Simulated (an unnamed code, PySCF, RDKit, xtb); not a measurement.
**C2H3Au: a search for the lowest isomer**

Only the formula C2H3Au is given. Aim: find the structure of lowest free energy at 1000 K, then its properties.

The funnel: GFN2-xTB relaxations, single points with a density functional, relaxations at PBE0-D3(BJ)/def2-SVP, harmonic vibrations, and a last energy at a higher level. All values are calculated.

6 further runs of the same task are left out: 6 set aside as unsound or not needed.

### 1 Candidates

A program enumerates the bonding patterns with one Lewis structure each (two rings at most, one unusual centre or charged pair), with their diastereomers. O–O, O–halogen and N–halogen bonds and N–N–N chains are not drawn. That gives 6 candidates.

| label | SMILES | spin |
| --- | --- | --- |
| c363 | [CH+]1[CH2][Au-]1 | singlet |
| c501 | C[C][Au] | singlet |
| c620 | C[C][Au] | triplet |
| c742 | [CH][CH2][Au] | singlet |
| c851 | [CH][CH2][Au] | triplet |
| c866 | C=[CH][Au] | singlet |

Candidates are built by distance geometry, with a force field where one applies, in up to four conformers (letters a to d). 6 starts with atoms placed at random are added, to find patterns that the rules miss.

### 2 Search with GFN2-xTB

All 12 starts are relaxed the same way. One of them, c866a (enumerated, embedded by distance geometry and UFF), in full:

start.xyz

```xyz
6
c866a
C     -1.048974    -0.959698     1.291414
C     -0.126436    -1.668560     0.654312
Au     1.633907    -2.678517     1.384058
H     -0.965635    -0.805237     2.359351
H     -1.889328    -0.569375     0.714042
H     -0.202853    -1.833176    -0.390143
```

Run with:

```bash
$ xtb start.xyz --gfn 2 --opt
```

What it wrote, shortened:

```text
* xtb version 6.7.1
[...]
          :  # basis functions                  21          :
[...]
          :  # electrons                        22          :
[...]
          :  Hamiltonian                  GFN2-xTB          :
[...]
          :  net charge                          0          :
          :  unpaired electrons                  0          :
[...]
   *** convergence criteria satisfied after 10 iterations ***
[...]
   *** GEOMETRY OPTIMIZATION CONVERGED AFTER 9 ITERATIONS ***
[...]
   *** convergence criteria satisfied after 3 iterations ***
[...]
         ::                     SUMMARY                     ::
         :::::::::::::::::::::::::::::::::::::::::::::::::::::
         :: total energy              -9.601575872302 Eh    ::
         :: gradient norm              0.000048489772 Eh/a0 ::
         :: HOMO-LUMO gap              4.248064377814 eV    ::
         ::.................................................::
         :: SCC energy                -9.714048568788 Eh    ::
         :: -> isotropic ES            0.006398359365 Eh    ::
         :: -> anisotropic ES          0.003526715030 Eh    ::
         :: -> anisotropic XC          0.006165359536 Eh    ::
         :: -> dispersion             -0.002902047187 Eh    ::
         :: repulsion energy           0.112472696486 Eh    ::
         :: add. restraining           0.000000000000 Eh    ::
         :: total charge              -0.000000000000 e     ::
         :::::::::::::::::::::::::::::::::::::::::::::::::::::
[...]
        11        2.0000           -0.3542125              -9.6386 (HOMO)
        12                         -0.1980990              -5.3905 (LUMO)
[...]
     #   Z          covCN         q      C6AA      α(0)
     1   6          2.851    -0.087    30.178     9.004
     2   6          2.868    -0.119    31.004     9.127
     3  79          0.981     0.150   282.632    32.211
     4   1          0.926     0.019     2.743     2.590
     5   1          0.925     0.023     2.684     2.562
     6   1          0.925     0.013     2.847     2.639
[...]
     #   Z sym  total        # sym  WBO       # sym  WBO       # sym  WBO
 ---------------------------------------------------------------------------
     1   6      3.992 --     2      2.020     4      0.981     5      0.965
     2   6      3.970 --     1      2.020     6      0.981     3      0.968
     3  79      1.024 --     2      0.968
     4   1      1.000 --     1      0.981
     5   1      0.999 --     1      0.965
     6   1      1.000 --     2      0.981
 ---------------------------------------------------------------------------
[...]
molecular dipole:
                 x           y           z       tot (Debye)
 q only:        0.499      -0.287       0.162
   full:        0.720      -0.406       0.273       2.214
molecular quadrupole (traceless):
[...]
          | TOTAL ENERGY               -9.601575872302 Eh   |
          | GRADIENT NORM               0.000048489772 Eh/α |
          | HOMO-LUMO GAP               4.248064377814 eV   |
           -------------------------------------------------
[...]
```

### 3 The minima found

12 of the 12 relaxations converged; 5 ended on a minimum already found. 7 distinct structures remain:

| label | start | SMILES after | spin | energy (kcal/mol) |
| --- | --- | --- | --- | --- |
| c866a | drawn and random | C=[CH][Au] | singlet | 0.0 |
| c717 | random | [CH]1[CH][AuH]1 ‡ | singlet | 4.8 |
| c053 | random | [CH2][C][AuH] ‡ | singlet | 30.2 |
| c501a | drawn | C[C][Au] | singlet | 63.1 |
| c620a | drawn | C[C][Au] | triplet | 81.3 |
| c851a | drawn | [CH][CH2][Au] ‡ | triplet | 83.4 |
| c177 | random | [C][Au][CH3] ‡ | singlet | 138.7 |

‡ marks the bonded skeleton alone, with all bonds drawn single: no Lewis structure was assigned that passes a check against the bond lengths.

GFN2-xTB has no spin polarisation, so it can't rank spin states and is rough for open shells.

### 4 Screening with a density functional

A choice of the minima (the low ones first, few conformers of a pattern, up to a cap) and the lowest that fell apart get a single point at r2SCAN-D4/def2-SVP on the tight-binding geometry. The lowest singlets are also tried as triplets at the same geometry (label ending in t). The first, c866a:

input.yaml

```yaml
basis:
  gaussian: {orbitals: def2-SVP}
crystal:
  periodic: [false, false, false]
  atoms:
    - {symbol: C, position_ang: [-1.000221, -1.002950, 1.279059]}
    - {symbol: C, position_ang: [-0.092654, -1.708889, 0.631297]}
    - {symbol: Au, position_ang: [1.531788, -2.590738, 1.425078]}
    - {symbol: H, position_ang: [-0.958447, -0.821777, 2.340695]}
    - {symbol: H, position_ang: [-1.848815, -0.560897, 0.771965]}
    - {symbol: H, position_ang: [-0.230970, -1.829312, -0.435060]}
hamiltonian: {xc: {name: r2SCAN}, dispersion: d4}
scf: {lower_state_search: off}
```

Run with:

```bash
$ dft run input.yaml --threads 1 --pin off --max-ram 2610MiB --events-out events.jsonl --progress --plain --runs-dir runs
```

What it wrote, shortened:

```text
Warning: RAYON_NUM_THREADS=1 ignored (pool sized by the plan → 1); use --threads N
Functional definition: r2SCAN
  name "r2SCAN"
[...]
810 factors; their error is unknown
[...]
mean field -5813.82787749 eV, -213.6542337438 hartree, gradient 9.5e-7 eV, S^2 0.000000; 0 other end points of the search recorded, 0 dependent functions left out
reference -5813.82788879 eV, -213.6542341589 hartree; 17, 17 occupied and 58, 58 virtual orbitals, 810 factors
Total energy: -5813.85220877 eV, -213.6551279019 hartree
Checks for a lower state left out: stability, starts, cluster_reference, orbital_swaps, neighbouring_geometries, increment
```

Run time: 2 s. Hardware: 1 thread of Arm Neoverse V1, shared host.

Relative energies in kcal/mol, each column from its lowest structure that stays in one piece:

| label | SMILES | spin | GFN2-xTB | r2SCAN-D4/def2-SVP |
| --- | --- | --- | --- | --- |
| c866a | C=[CH][Au] | singlet | 0.0 | 0.0 |
| c717 | [CH]1[CH][AuH]1 ‡ | singlet | 4.8 | 25.6 |
| c053 | [CH2][C][AuH] ‡ | singlet | 30.2 | 40.9 |
| c501a | C[C][Au] | singlet | 63.1 | 57.5 |
| c866at | C=[CH][Au] | triplet | – | 67.4 |
| c053t | [CH2][C][AuH] ‡ | triplet | – | 98.5 |
| c717t | [CH]1[CH][AuH]1 ‡ | triplet | – | 124.3 |

‡ marks the bonded skeleton alone, with all bonds drawn single: no Lewis structure was assigned that passes a check against the bond lengths.

### 5 Third filter: density-functional geometries

3 candidates are relaxed at PBE0-D3(BJ)/def2-SVP (chosen among the lowest in one piece). The first, c866a:

input.yaml, as its differences from that of step 4:

```diff
@@ -1,3 +1 @@
-basis:
-  gaussian: {orbitals: def2-SVP}
 crystal:
@@ -11,3 +9,11 @@
     - {symbol: H, position_ang: [-0.230970, -1.829312, -0.435060]}
-hamiltonian: {xc: {name: r2SCAN}, dispersion: d4}
-scf: {lower_state_search: off}
+basis:
+  gaussian:
+    orbitals: def2-SVP
+hamiltonian:
+  xc: {name: PBE0}
+  dispersion: d3bj
+scf:
+  lower_state_search: "off"
+relax:
+  f_tol: 0.003
```

Run with:

```bash
$ dft run input.yaml --threads 1 --pin off --max-ram 2610MiB --events-out events.jsonl --progress --plain --runs-dir runs
```

What it wrote, shortened:

```text
Warning: RAYON_NUM_THREADS=1 ignored (pool sized by the plan → 1); use --threads N
[...]
Functional definition: PBE0
  name "PBE0"
[...]
865 factors; integrals over basis functions are off by at most 3.9e-4 eV
[...]
mean field -5810.75379034 eV, -213.5412631245 hartree, gradient 5.8e-6 eV, S^2 0.000000; 0 other end points of the search recorded, 0 dependent functions left out
[...]
reference -5810.75381771 eV, -213.5412641304 hartree; 17, 17 occupied and 58, 58 virtual orbitals, 865 factors
relax step   1: F+E_penalty+E_count = -5810.85378002 eV  Δ(F+E_penalty+E_count) = +0.000e0 eV  max|allowed force component| = 6.206e-1 eV/Å  Δτ_max = 0.0000 Å  (16 SCF iters, accepted)
[...]
relax step   5: F+E_penalty+E_count = -5810.90853317 eV  Δ(F+E_penalty+E_count) = -6.266e-6 eV  max|allowed force component| = 3.488e-3 eV/Å  Δτ_max = 0.0006 Å  (15 SCF iters, accepted)
[...]
relax step   6: F+E_penalty+E_count = -5810.90853397 eV  Δ(F+E_penalty+E_count) = -7.973e-7 eV  max|allowed force component| = 7.826e-4 eV/Å  Δτ_max = 0.0004 Å  (13 SCF iters, accepted)
Total energy: -5810.90856124 eV, -213.5469508503 hartree
Atom 0 at    -1.001014    -0.998771     1.298136 Å, force    -0.000531     0.000494     0.000783 eV/Å
Atom 1 at    -0.100850    -1.706373     0.618193 Å, force     0.000394    -0.000364    -0.000573 eV/Å
Atom 2 at     1.487297    -2.564391     1.413690 Å, force    -0.000017     0.000006    -0.000042 eV/Å
Atom 3 at    -0.943659    -0.824582     2.375398 Å, force    -0.000289     0.000091    -0.000447 eV/Å
Atom 4 at    -1.855805    -0.556321     0.771045 Å, force     0.000390    -0.000189     0.000277 eV/Å
Atom 5 at    -0.185289    -1.864126    -0.463428 Å, force     0.000054    -0.000039     0.000003 eV/Å
Dipole moment:     0.087849    -0.045452     0.054279 e Å
Checks for a lower state left out: stability, starts, cluster_reference, orbital_swaps, neighbouring_geometries, increment
```

It took 13 s on 1 thread of Arm Neoverse V1, shared host.

Energy change by step (eV): 0.0000, -0.0499, -0.0545, -0.0547, -0.0548, -0.0548.

After the run. Bond lengths: C1–C2 1.332 Å, C2–Au3 1.973 Å, C1–H4 1.093 Å, C1–H5 1.097 Å, C2–H6 1.096 Å. Angles: C1–C2–Au3 124.7°, C1–C2–H6 121.9°, Au3–C2–H6 113.4°, C2–C1–H4 123.5°, C2–C1–H5 119.7°, H4–C1–H5 116.8°.

### 6 The relaxed candidates

| label | spin | r2SCAN-D4/def2-SVP (kcal/mol) | PBE0-D3(BJ)/def2-SVP, relaxed (kcal/mol) | time |
| --- | --- | --- | --- | --- |
| c866a | singlet | 0.0 | 0.0 | 13 s |
| c717 | singlet | 25.6 | 22.6 | 15 s |
| c053 | singlet | 40.9 | 39.8 | 23 s |

c866a: Bond lengths: C1–C2 1.332 Å, C2–Au3 1.973 Å, C1–H4 1.093 Å, C1–H5 1.097 Å, C2–H6 1.096 Å. Angles: C1–C2–Au3 124.7°, C1–C2–H6 121.9°, Au3–C2–H6 113.4°, C2–C1–H4 123.5°, C2–C1–H5 119.7°, H4–C1–H5 116.8°.

c717: Bond lengths: C1–C2 1.230 Å, C1–Au3 2.254 Å, C2–Au3 2.254 Å, C1–H4 1.079 Å, C2–H5 1.079 Å, Au3–H6 1.595 Å. Angles: C1–C2–Au3 74.2°, C2–C1–Au3 74.2°, C1–Au3–C2 31.7°, C1–C2–H5 169.0°, Au3–C2–H5 116.8°, C2–C1–H4 169.0°, Au3–C1–H4 116.8°, C1–Au3–H6 164.2°, C2–Au3–H6 164.2°.

c053: Bond lengths: C1–C2 1.298 Å, C1–Au3 1.931 Å, C2–H4 1.097 Å, Au3–H5 1.623 Å, C2–H6 1.097 Å. Angles: C2–C1–Au3 160.5°, C1–C2–H4 119.7°, C1–C2–H6 121.1°, C1–Au3–H5 160.3°, H4–C2–H6 119.1°.

### 7 Vibrations and thermal terms

The lowest few in one piece go on as finalists. Harmonic vibrations at PBE0-D3(BJ)/def2-SVP test each finalist and give the zero-point energy and the thermal terms. The first, c866a:

input.yaml

```yaml
crystal:
  periodic: [false, false, false]
  atoms:
    - {symbol: C, position_ang: [-1.001014, -0.998771, 1.298136]}
    - {symbol: C, position_ang: [-0.100850, -1.706373, 0.618193]}
    - {symbol: Au, position_ang: [1.487297, -2.564391, 1.413690]}
    - {symbol: H, position_ang: [-0.943659, -0.824582, 2.375398]}
    - {symbol: H, position_ang: [-1.855805, -0.556321, 0.771045]}
    - {symbol: H, position_ang: [-0.185289, -1.864126, -0.463428]}
basis:
  gaussian: {orbitals: def2-SVP}
hamiltonian: {xc: pbe0, dispersion: d3bj}
scf: {lower_state_search: "off"}
phonons: {}
```

Run with:

```bash
$ dft run input.yaml --threads 1 --pin off --max-ram 2610MiB --events-out events.jsonl --progress --plain --runs-dir runs
```

What it wrote, shortened:

```text
Warning: RAYON_NUM_THREADS=1 ignored (pool sized by the plan → 1); use --threads N
[... 2 set-up lines as earlier in the session ...]
[...]
867 factors; integrals over basis functions are off by at most 4.0e-4 eV
[...]
mean field -5810.80804671 eV, -213.5432570095 hartree, gradient 6.2e-6 eV, S^2 0.000000; 0 other end points of the search recorded, 0 dependent functions left out
[...]
reference -5810.80807399 eV, -213.5432580118 hartree; 17, 17 occupied and 58, 58 virtual orbitals, 867 factors
[...]
867 factors; integrals over basis functions are off by at most 4.0e-4 eV
mean field -5810.80779883 eV, -213.5432478999 hartree, gradient 1.2e-6 eV, S^2 0.000000; 0 other end points of the search recorded, 0 dependent functions left out
[...]
reference -5810.80782610 eV, -213.5432489021 hartree; 17, 17 occupied and 58, 58 virtual orbitals, 867 factors
[...]
867 factors; integrals over basis functions are off by at most 4.0e-4 eV
[...]
reference -5810.80802015 eV, -213.5432560334 hartree; 17, 17 occupied and 58, 58 virtual orbitals, 867 factors
Total energy: -5810.90856212 eV, -213.5469508828 hartree
Atom 0 at    -1.001014    -0.998771     1.298136 Å, force    -0.000533     0.000485     0.000741 eV/Å
Atom 1 at    -0.100850    -1.706373     0.618193 Å, force     0.000392    -0.000357    -0.000546 eV/Å
Atom 2 at     1.487297    -2.564391     1.413690 Å, force    -0.000028     0.000009    -0.000047 eV/Å
Atom 3 at    -0.943659    -0.824582     2.375398 Å, force    -0.000283     0.000096    -0.000432 eV/Å
Atom 4 at    -1.855805    -0.556321     0.771045 Å, force     0.000398    -0.000198     0.000287 eV/Å
Atom 5 at    -0.185289    -1.864126    -0.463428 Å, force     0.000054    -0.000035    -0.000003 eV/Å
Dipole moment:     0.087849    -0.045451     0.054279 e Å
Vibrations: 283.91 509.39 554.02 931.07 973.13 981.03 1226.36 1386.91 1667.72 3139.58 3188.58 3252.26 cm⁻¹, zero-point energy 1.121683 eV
Checks for a lower state left out: stability, starts, cluster_reference, orbital_swaps, neighbouring_geometries, increment
```

Run time: 49 s. Hardware: 1 thread of Arm Neoverse V1, shared host.

### 8 Zero-point energy and free-energy terms

At 1000 K and 1 atm, ideal gas, rigid rotor and harmonic oscillator:

| label | SMILES | spin | point group | lowest mode (cm⁻¹) | zero-point (kcal/mol) | G − E (kcal/mol) |
| --- | --- | --- | --- | --- | --- | --- |
| c866a | C=[CH][Au] | singlet | Cs | 284 | 25.9 | -49.1 |
| c717 | [CH]1[CH][AuH]1 ‡ | singlet | C2v | 267 | 22.3 | -54.3 |
| c053 | [CH2][C][AuH] ‡ | singlet | Cs | 158 | 21.5 | -56.8 |

‡ marks the bonded skeleton alone, with all bonds drawn single: no Lewis structure was assigned that passes a check against the bond lengths.

### 9 The final energy

Single points at CCSD(T)/def2-TZVPP on the refined geometries decide the order.

c866a, CCSD(T)/def2-TZVPP:

input.yaml

```yaml
crystal:
  periodic: [false, false, false]
  atoms:
    - symbol: C
      position_ang: [-1.001014, -0.998771, 1.298136]
    - symbol: C
      position_ang: [-0.100850, -1.706373, 0.618193]
    - symbol: Au
      position_ang: [1.487297, -2.564391, 1.413690]
    - symbol: H
      position_ang: [-0.943659, -0.824582, 2.375398]
    - symbol: H
      position_ang: [-1.855805, -0.556321, 0.771045]
    - symbol: H
      position_ang: [-0.185289, -1.864126, -0.463428]
basis:
  gaussian:
    orbitals: def2-TZVPP
correlation:
  method: ccsd_t
  frozen_orbitals: {Au: 0, H: 0, C: 1}
```

Run with:

```bash
$ dft run input.yaml --threads 1 --pin off --max-ram 2610MiB --events-out events.jsonl --progress --plain --runs-dir runs
```

What it wrote, shortened:

```text
Warning: RAYON_NUM_THREADS=1 ignored (pool sized by the plan → 1); use --threads N
Functional definition: HF
  name "HF"
[...]
1012 factors; integrals over basis functions are off by at most 1.3e-3 eV
[...]
mean field -5775.60551790 eV, -212.2495879368 hartree, gradient 4.4e-6 eV, S^2 0.000000; 0 other end points of the search recorded, 0 dependent functions left out
2 core orbitals not correlated: weight in the atoms' cores, before any rotation towards them, 1.000 or more for the frozen orbitals, at most 0.000 for the correlated occupied ones
reference -5775.60551790 eV, -212.2495879368 hartree; 15, 15 occupied and 143, 143 virtual orbitals, 1012 factors
second order -26.18610911 eV of doubles, -0.00000000 eV of singles
cycle   1  -24.32350860 eV  change     1.9e0 eV  update   1.5e-1
[...]
cycle  13  -25.31313265 eV  change    2.9e-6 eV  update   4.3e-6
perturbative correction -1.10557894 eV, -0.0406292768 hartree
Total energy: -5802.02422949 eV, -213.2204576806 hartree
```

Wall time 44 s (1 thread of Arm Neoverse V1, shared host); peak memory 1 GiB.

### 10 c717 at CCSD(T)/def2-TZVPP

input.yaml

```yaml
crystal:
  periodic: [false, false, false]
  atoms:
    - {symbol: C, position_ang: [-0.337931, -0.809345, 0.088381]}
    - {symbol: C, position_ang: [-0.962879, 0.172889, -0.307772]}
    - {symbol: Au, position_ang: [1.200473, 0.587438, -0.784120]}
    - {symbol: H, position_ang: [0.024662, -1.741559, 0.493722]}
    - {symbol: H, position_ang: [-1.677124, 0.933030, -0.584972]}
    - {symbol: H, position_ang: [2.561660, 1.253508, -1.280118]}
basis:
  gaussian:
    orbitals: def2-TZVPP
correlation:
  method: ccsd_t
  frozen_orbitals: {Au: 0, H: 0, C: 1}
```

Run with:

```bash
$ dft run input.yaml --threads 1 --pin off --max-ram 2610MiB --events-out events.jsonl --progress --plain --runs-dir runs
```

What it wrote, shortened:

```text
Warning: RAYON_NUM_THREADS=1 ignored (pool sized by the plan → 1); use --threads N
[... 2 set-up lines as earlier in the session ...]
[...]
1009 factors; integrals over basis functions are off by at most 1.1e-3 eV
[...]
mean field -5774.72984030 eV, -212.2174073787 hartree, gradient 1.2e-6 eV, S^2 0.000000; 0 other end points of the search recorded, 0 dependent functions left out
2 core orbitals not correlated: weight in the atoms' cores, before any rotation towards them, 1.000 or more for the frozen orbitals, at most 0.000 for the correlated occupied ones
reference -5774.72984030 eV, -212.2174073787 hartree; 15, 15 occupied and 143, 143 virtual orbitals, 1009 factors
second order -26.58605709 eV of doubles, -0.00000000 eV of singles
cycle   1  -24.46233097 eV  change     2.1e0 eV  update   1.5e-1
[...]
cycle  12  -25.48114826 eV  change   -5.3e-6 eV  update   2.1e-6
perturbative correction -1.14762324 eV, -0.0421743763 hartree
Total energy: -5801.35861180 eV, -213.1959966817 hartree
```

Wall time 40 s (1 thread of Arm Neoverse V1, shared host); peak memory 1 GiB.

### 11 The ranking

Energies in kcal/mol from c866a; G adds the thermal terms to the CCSD(T)/def2-TZVPP energy. The columns left of the relaxed level are at the tight-binding geometries.

| label | SMILES | spin | GFN2-xTB | r2SCAN-D4/def2-SVP | PBE0-D3(BJ)/def2-SVP | HF/def2-TZVPP | MP2/def2-TZVPP | CCSD(T)/def2-TZVPP | G | share at equilibrium | T1 |
| --- | --- | --- | --- | --- | --- | --- | --- | --- | --- | --- | --- |
| c866a | C=[CH][Au] | singlet | 0.0 | 0.0 | 0.0 | 0.0 | 0.0 | 0.0 | 0.0 | 99.4 % | 0.023 |
| c717 | [CH]1[CH][AuH]1 ‡ | singlet | 4.8 | 25.6 | 22.6 | 20.2 | 11.0 | 15.3 | 10.2 | 0.6 % | 0.016 |
| c053 | [CH2][C][AuH] ‡ | singlet | 30.2 | 40.9 | 39.8 | 37.3 | 36.7 | 34.9 | 27.2 | < 0.1 % | 0.023 |

‡ marks the bonded skeleton alone, with all bonds drawn single: no Lewis structure was assigned that passes a check against the bond lengths.

Lowest found: c866a, `C=[CH][Au]`, a singlet of point group Cs. Bond lengths: C1–C2 1.332 Å, C2–Au3 1.973 Å, C1–H4 1.093 Å, C1–H5 1.097 Å, C2–H6 1.096 Å. Angles: C1–C2–Au3 124.7°, C1–C2–H6 121.9°, Au3–C2–H6 113.4°, C2–C1–H4 123.5°, C2–C1–H5 119.7°, H4–C1–H5 116.8°.

```xyz
6

C    -1.0010   -0.9988    1.2981
C    -0.1008   -1.7064    0.6182
Au    1.4873   -2.5644    1.4137
H    -0.9437   -0.8246    2.3754
H    -1.8558   -0.5563    0.7710
H    -0.1853   -1.8641   -0.4634
```

### 12 Density, orbitals and dipole (PBE0/def2-TZVPD)

input.yaml

```yaml
crystal:
  periodic: [false, false, false]
  atoms:
    - symbol: C
      position_ang: [-1.001014, -0.998771, 1.298136]
    - symbol: C
      position_ang: [-0.100850, -1.706373, 0.618193]
    - symbol: Au
      position_ang: [1.487297, -2.564391, 1.413690]
    - symbol: H
      position_ang: [-0.943659, -0.824582, 2.375398]
    - symbol: H
      position_ang: [-1.855805, -0.556321, 0.771045]
    - symbol: H
      position_ang: [-0.185289, -1.864126, -0.463428]
basis:
  gaussian: {orbitals: def2-TZVPD}
hamiltonian: {xc: pbe0}
output: {forces: true, orbitals: {seedname: orbitals}}
```

Run with:

```bash
$ dft run input.yaml --threads 1 --pin off --max-ram 2610MiB --events-out events.jsonl --progress --plain --runs-dir runs
```

What it wrote, shortened:

```text
Warning: RAYON_NUM_THREADS=1 ignored (pool sized by the plan → 1); use --threads N
[... 2 set-up lines as earlier in the session ...]
[...]
912 factors; their error is unknown
[...]
mean field -5813.30616813 eV, -213.6350612783 hartree, gradient 1.9e-5 eV, S^2 0.000000; 0 other end points of the search recorded, 0 dependent functions left out
[...]
reference -5813.30619838 eV, -213.6350623902 hartree; 17, 17 occupied and 127, 127 virtual orbitals, 912 factors
Total energy: -5813.30619838 eV, -213.6350623902 hartree
Atom 0 at    -1.001014    -0.998771     1.298136 Å, force     0.135442    -0.101408    -0.076446 eV/Å
Atom 1 at    -0.100850    -1.706373     0.618193 Å, force    -0.321879     0.201059    -0.022426 eV/Å
Atom 2 at     1.487297    -2.564391     1.413690 Å, force    -0.059734     0.031860    -0.032025 eV/Å
Atom 3 at    -0.943659    -0.824582     2.375398 Å, force    -0.015499    -0.056352    -0.338540 eV/Å
Atom 4 at    -1.855805    -0.556321     0.771045 Å, force     0.239552    -0.125536     0.139842 eV/Å
Atom 5 at    -0.185289    -1.864126    -0.463428 Å, force     0.022119     0.050376     0.329594 eV/Å
Dipole moment:     0.111671    -0.059751     0.058900 e Å
```

It took 4.8 s on 1 thread of Arm Neoverse V1, shared host.

[end of part 1 of 2]
